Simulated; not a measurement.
**Ni, 2 atoms: a relaxation on CPU cores**

The task is to move Ni in a cell of 2 atoms to a minimum of the energy. How long does it take, and what comes out?

Method: DFT, PBE, PAW, task relax, in a development build.

## Step 1: Starting point

It takes space group Pmmm (No. 47, orthorhombic). The conventional cell has a = 10.000 Å, b = 10.300 Å, c = 10.700 Å, α = 90.00°, β = 90.00°, γ = 90.00°. Around Ni (site symmetry mm2) lie 1 Ni at 2.20 Å.

As a file:

```cif
data_structure
_symmetry_space_group_name_H-M 'P 1'
_symmetry_Int_Tables_number 1
_cell_length_a 10.0000
_cell_length_b 10.3000
_cell_length_c 10.7000
_cell_angle_alpha 90.000
_cell_angle_beta 90.000
_cell_angle_gamma 90.000
_cell_volume 1102.10
loop_
_atom_site_label
_atom_site_type_symbol
_atom_site_fract_x
_atom_site_fract_y
_atom_site_fract_z
_atom_site_occupancy
Ni1 Ni 0.50000 0.50000 0.39720 1
Ni2 Ni 0.50000 0.50000 0.60280 1
```

## Step 2: The run

input.yaml

```yaml
crystal:
  lattice:
    - [10.0, 0.0, 0.0]
    - [0.0, 10.3, 0.0]
    - [0.0, 0.0, 10.7]
  atoms:
    - { symbol: Ni, position: [0.5, 0.5, 0.397196], spin: 1 }
    - { symbol: Ni, position: [0.5, 0.5, 0.602804], spin: 1 }
hamiltonian:
  xc: pbe
  pseudopotentials: { kind: paw }
  dispersion: none
magnetization:
  spin_polarized: true
relax: {}
scf:
  occupations: { method: fermi_dirac, width: "0.1 eV" }
kpoints:
  mp_grid: { grid: [1, 1, 1] }
```

Launch:

```console
$ dft run input.yaml --threads 4 --max-ram=10GiB --backend cpu --events-out ev
```

The file ev holds the program's event stream: a line an event, wall_s in seconds from launch. Shown abridged and rounded, without the events on hardware, phases and memory, routine notices, empty fields, tables of k points and occupations, and bookkeeping fields. The stream was stored slimmed: long arrays are kept only as their count, sum of squares and largest size, and of events that repeat many times not all were kept.

ev:

```text
{"event":"step_started","wall_s":0.224,"data":{"kind":"relax"}}
{"event":"scf_started","wall_s":0.355,"data":{"index":0,"role":"production"}}
{"event":"scf_iter","wall_s":1.625,"data":{"iter":1,"output_side_evaluated":false,"harris_foulkes_ev":-11669.567633,"e_count_term_ev":0.0,"delta":0.01372,"dr2_ev":3.267868,"dr2_mag_ev":0.633433,"dr2_mag_gated":true,"dr2_onsite_ev":0.147265,"dr2_onsite_gated":true,"dr2_pauli_tau_gated":false,"ethr_ev":0.008837,"mixer_reset":true,"mag_mub":2.56977,"minority_exchange_residual_ev":0.0,"beta_mag":0.3,"m_abs_mub":2.765462}}
{"event":"scf_done","wall_s":12.880,"data":{"n_iterations":15,"n_hpsi":2429,"n_hpsi_bands":0,"free_energy_ev":-11672.702562,"lagrangian_ev":-11672.702562,"components":{"e_band":-1308.393946,"e_kinetic":1402.001455,"e_local":-18147.892108,"e_nonlocal":1096.823001,"e_hartree":7459.849976,"e_xc":-318.52889,"e_vxc":-413.757662,"e_exx":0.0,"e_hubbard":0.0,"e_vhub":0.0,"e_paw":-2764.246305,"e_vpaw":-165.273246,"e_augmentation_tail":8.038e-06,"e_vtau":0.0,"e_constraint_dc":0.0,"e_ewald":-400.500586,"e_disp":0.0,"e_smearing":-0.209112,"e_veff_alias":-3.565e-10,"e_penalty":0.0},"n_electrons":36.0,"spin_occupation_sums":[19.002088,16.997912],"spin_contamination":0.02061,"fermi_energy_ev":-3.366083,"magnetization_mub":2.004176,"absolute_magnetization_mub":2.228319,"site_moments_mub":[0.985403,0.985403],"n_hpsi_outside_levels":48,"missing_band_search":"none_missing","greatest_one_centre_occupation":{"electrons":0.98941,"limit":2.0,"site":1,"element":"Ni","l":0},"post_processed":false,"stopped_at_budget":false,"ns_held":false,"mixing_algorithm":"MSR1","scf_correction_max_component_ev_ang":6.148e-06,"dielectric_reading":{"verdict":"not_negative","readings":[{"re":0.477526,"abs_im":0.0,"n_memories":7},{"re":0.491212,"abs_im":0.0,"n_memories":7},{"re":0.514029,"abs_im":0.0,"n_memories":7},{"re":0.637128,"abs_im":0.07222,"n_memories":7}],"read_at":"this_close"}}}
{"event":"relax_step","wall_s":12.884,"data":{"step":1,"lagrangian_ev":-11672.702562,"delta_lagrangian_ev":0.0,"allowed_force_max_ev_ang":0.995015,"max_displacement_ang":0.0,"n_scf":15,"n_hpsi":2429,"n_hpsi_bands":0,"accepted":true,"positions_ang":[[5.0,5.15,4.249997],[5.0,5.15,6.450003]],"forces_ev_ang":[[0.0,0.0,0.995015],[0.0,0.0,-0.995015]]}}
{"event":"density_extrapolation","wall_s":13.051,"data":{"scheme":"transplant","delta_rho_rms_e_ang3":0.008924,"sad_shift_rms_e_ang3":0.02335,"n_densities":0,"n_orbital_sets":0}}
{"event":"scf_started","wall_s":13.052,"data":{"index":1,"role":"production"}}
[... left out: 1 scf_done ...]
{"event":"relax_step","wall_s":17.312,"data":{"step":2,"lagrangian_ev":-11672.746828,"delta_lagrangian_ev":-0.04427,"allowed_force_max_ev_ang":0.548799,"max_displacement_ang":0.02828,"n_scf":6,"n_hpsi":1123,"n_hpsi_bands":0,"accepted":true,"positions_ang":[[5.0,5.15,4.278279],[5.0,5.15,6.421721]],"forces_ev_ang":[[0.0,0.0,0.548799],[0.0,0.0,-0.548799]],"looser_dr2_threshold_ev":6.188e-05}}
{"event":"density_extrapolation","wall_s":17.494,"data":{"scheme":"transplant","delta_rho_rms_e_ang3":0.009232,"sad_shift_rms_e_ang3":0.02734,"n_densities":0,"n_orbital_sets":0}}
[... left out: 1 scf_started, 1 scf_done ...]
{"event":"relax_step","wall_s":22.213,"data":{"step":3,"lagrangian_ev":-11672.760948,"delta_lagrangian_ev":-0.01412,"allowed_force_max_ev_ang":0.160767,"max_displacement_ang":0.03313,"n_scf":7,"n_hpsi":1248,"n_hpsi_bands":0,"accepted":true,"positions_ang":[[5.0,5.15,4.311406],[5.0,5.15,6.388594]],"forces_ev_ang":[[0.0,0.0,-0.160767],[0.0,0.0,0.160767]],"looser_dr2_threshold_ev":1.882e-05}}
[... left out: 1 density_extrapolation, 1 scf_started, 1 scf_done ...]
{"event":"relax_step","wall_s":27.289,"data":{"step":4,"lagrangian_ev":-11672.761982,"delta_lagrangian_ev":-0.001034,"allowed_force_max_ev_ang":0.02044,"max_displacement_ang":0.007497,"n_scf":7,"n_hpsi":1205,"n_hpsi_bands":0,"accepted":true,"positions_ang":[[5.0,5.15,4.303908],[5.0,5.15,6.396092]],"forces_ev_ang":[[0.0,0.0,0.02044],[0.0,0.0,-0.02044]],"looser_dr2_threshold_ev":2.218e-06}}
[... left out: 1 density_extrapolation, 1 scf_started, 1 scf_done ...]
{"event":"relax_step","wall_s":32.087,"data":{"step":5,"lagrangian_ev":-11672.762,"delta_lagrangian_ev":-1.786e-05,"allowed_force_max_ev_ang":0.0007634,"max_displacement_ang":0.0008407,"n_scf":6,"n_hpsi":1123,"n_hpsi_bands":0,"accepted":true,"positions_ang":[[5.0,5.15,4.304749],[5.0,5.15,6.395251]],"forces_ev_ang":[[0.0,0.0,0.0007634],[0.0,0.0,-0.0007634]]}}
{"event":"nscf","wall_s":32.264,"data":{"n_k":1,"n_bands":23,"n_guard_bands":0,"n_alloc":2,"k_batch":1}}
{"event":"finished","wall_s":34.144,"data":{"n_iterations":6,"converged":true,"free_energy_ev":-11672.762,"memory":{"peak_rss_gib":2.124146},"forces_ev_ang":[[0.0,0.0,0.0007634],[0.0,0.0,-0.0007634]]}}
{"event":"step_finished","wall_s":34.150,"data":{"kind":"relax"}}
{"event":"step_started","wall_s":34.150,"data":{"kind":"adjacent_minimum_relaxation"}}
[... left out: 2 scf_started, 2 scf_done ...]
{"event":"product_warning","wall_s":128.531,"data":{"kind":"earlier_file_set_aside","aside":"out.frames.18edab95f64f564b.xyz.replaced","message":"this relaxation goes on in a lower state, on which the single point at its end closed (end_state_compared): out.frames.18edab95f64f564b.xyz holds labels of the higher one, and is kept as out.frames.18edab95f64f564b.xyz.replaced"}}
[... left out: 1 scf_started, 1 scf_done ...]
{"event":"relax_step","wall_s":133.705,"data":{"step":6,"lagrangian_ev":-11672.765172,"delta_lagrangian_ev":-0.003173,"allowed_force_max_ev_ang":0.02488,"max_displacement_ang":0.0,"n_scf":9,"n_hpsi":1446,"n_hpsi_bands":0,"accepted":true,"positions_ang":[[5.0,5.15,4.304749],[5.0,5.15,6.395251]],"forces_ev_ang":[[7.898e-06,6.295e-06,-0.02476],[-3.625e-06,6.68e-06,0.02501]]}}
[... left out: 1 density_extrapolation, 1 scf_started, 1 scf_done ...]
{"event":"relax_step","wall_s":138.088,"data":{"step":7,"lagrangian_ev":-11672.765194,"delta_lagrangian_ev":-2.229e-05,"allowed_force_max_ev_ang":0.01012,"max_displacement_ang":0.0006341,"n_scf":7,"n_hpsi":1209,"n_hpsi_bands":0,"accepted":true,"positions_ang":[[5.0,5.15,4.304115],[5.0,5.15,6.395885]],"forces_ev_ang":[[-3.788e-07,3.708e-07,-0.01004],[-4.46e-07,2.138e-07,0.0102]]}}
{"event":"density_extrapolation","wall_s":138.237,"data":{"scheme":"transplant","delta_rho_rms_e_ang3":0.01012,"sad_shift_rms_e_ang3":0.0003588,"n_densities":0,"n_orbital_sets":0}}
[... left out: 1 scf_started, 1 scf_done ...]
{"event":"relax_step","wall_s":142.401,"data":{"step":8,"lagrangian_ev":-11672.765199,"delta_lagrangian_ev":-4.44e-06,"allowed_force_max_ev_ang":4.083e-05,"max_displacement_ang":0.0004343,"n_scf":7,"n_hpsi":1145,"n_hpsi_bands":0,"accepted":true,"positions_ang":[[5.0,5.15,4.303681],[5.0,5.15,6.396319]],"forces_ev_ang":[[-4.67e-07,1.865e-07,5.085e-05],[-4.626e-07,1.467e-07,0.0001325]]}}
{"event":"nscf","wall_s":142.546,"data":{"n_k":1,"n_bands":23,"n_guard_bands":0,"n_alloc":2,"k_batch":1}}
{"event":"finished","wall_s":144.246,"data":{"n_iterations":7,"converged":true,"free_energy_ev":-11672.765199,"memory":{"peak_rss_gib":2.170715},"forces_ev_ang":[[-4.67e-07,1.865e-07,5.085e-05],[-4.626e-07,1.467e-07,0.0001325]]}}
{"event":"step_finished","wall_s":144.253,"data":{"kind":"adjacent_minimum_relaxation"}}
{"event":"step_started","wall_s":144.253,"data":{"kind":"adjacent_minimum_relaxation"}}
{"event":"scf_started","wall_s":144.403,"data":{"index":10,"role":"production"}}
[... left out: 1 scf_iter ...]
{"event":"scf_done","wall_s":154.263,"data":{"n_iterations":18,"n_hpsi":3029,"n_hpsi_bands":0,"free_energy_ev":-11672.765199,"lagrangian_ev":-11672.765199,"components":{"e_band":-1310.741369,"e_kinetic":1402.651408,"e_local":-18355.535137,"e_nonlocal":1096.560436,"e_hartree":7562.619959,"e_xc":-319.07954,"e_vxc":-414.514093,"e_exx":0.0,"e_hubbard":0.0,"e_vhub":0.0,"e_paw":-2764.190093,"e_vpaw":-165.148605,"e_augmentation_tail":8.024e-06,"e_vtau":0.0,"e_constraint_dc":0.0,"e_ewald":-295.638697,"e_disp":0.0,"e_smearing":-0.153542,"e_veff_alias":1.219e-10,"e_penalty":0.0},"n_electrons":36.0,"spin_occupation_sums":[19.001524,16.998476],"spin_contamination":0.02111,"fermi_energy_ev":-3.314967,"magnetization_mub":2.003049,"absolute_magnetization_mub":2.238759,"site_moments_mub":[0.972806,0.972909],"n_hpsi_outside_levels":50,"missing_band_search":"none_missing","greatest_one_centre_occupation":{"electrons":0.989516,"limit":2.0,"site":0,"element":"Ni","l":0},"post_processed":false,"stopped_at_budget":false,"ns_held":false,"mixing_algorithm":"MSR1","dielectric_reading":{"why":"too_few_readings"}}}
{"event":"relax_step","wall_s":188.184,"data":{"step":8,"lagrangian_ev":-11672.765199,"delta_lagrangian_ev":-4.44e-06,"allowed_force_max_ev_ang":4.083e-05,"max_displacement_ang":0.0004343,"n_scf":7,"n_hpsi":1145,"n_hpsi_bands":0,"accepted":true,"positions_ang":[[5.0,5.15,4.303681],[5.0,5.15,6.396319]],"forces_ev_ang":[[-4.67e-07,1.865e-07,5.085e-05],[-4.626e-07,1.467e-07,0.0001325]],"told_again":true}}
{"event":"finished","wall_s":188.184,"data":{"n_iterations":7,"converged":true,"free_energy_ev":-11672.765199,"memory":{"peak_rss_gib":2.362915},"forces_ev_ang":[[-4.67e-07,1.865e-07,5.085e-05],[-4.626e-07,1.467e-07,0.0001325]]}}
{"event":"step_finished","wall_s":188.194,"data":{"kind":"adjacent_minimum_relaxation"}}
```

It took 3.1 min on 4 threads of Arm Neoverse V2 (Grace), shared host; peak memory 2.4 GiB. 

## Step 3: Read from the stream

Where the time went, from the events:

| stage | seconds | share (%) |
| --- | --- | --- |
| start-up | 0.35 | 0 |
| first SCF | 13 | 7 |
| all after it | 180 | 93 |

The relaxation steps:

| step | energy change (eV) | largest force (eV/Å) | seconds |
| --- | --- | --- | --- |
| 1 | 0.0000 | 0.9950 | 13 |
| 2 | -0.0443 | 0.5488 | 17 |
| 3 | -0.0584 | 0.1608 | 22 |
| 4 | -0.0594 | 0.0204 | 27 |
| 5 | -0.0594 | 0.0008 | 32 |
| 6 | -0.0626 | 0.0249 | 130 |
| 7 | -0.0626 | 0.0101 | 140 |
| 8 | -0.0626 | 0.0000 | 140 |

## Step 4: Results

```
                              quantity                                                        value
                           free energy                          -11672.7652 eV (-5836.3826 eV/atom)
                  electrons solved for                                                           36
                     SCF passes in all                                                          101
      total and absolute magnetisation                                                2.00, 2.24 μB
                          site moments                                                  Ni +0.97 μB
                         largest force                                                   0.000 eV/Å
energy from the first step to the last       -31.3 meV/atom (a search of other states lies between)
                             wall time  3.1 min (4 threads of Arm Neoverse V2 (Grace), shared host)
```

In words: The largest share of the engine's clock (93 %) was the work after the first SCF. The moments add up almost wholly; this is the state that this run reached, after the program's own search of nearby states. In 8 steps the largest force moved from 0.995 to 0.000 eV/Å. 
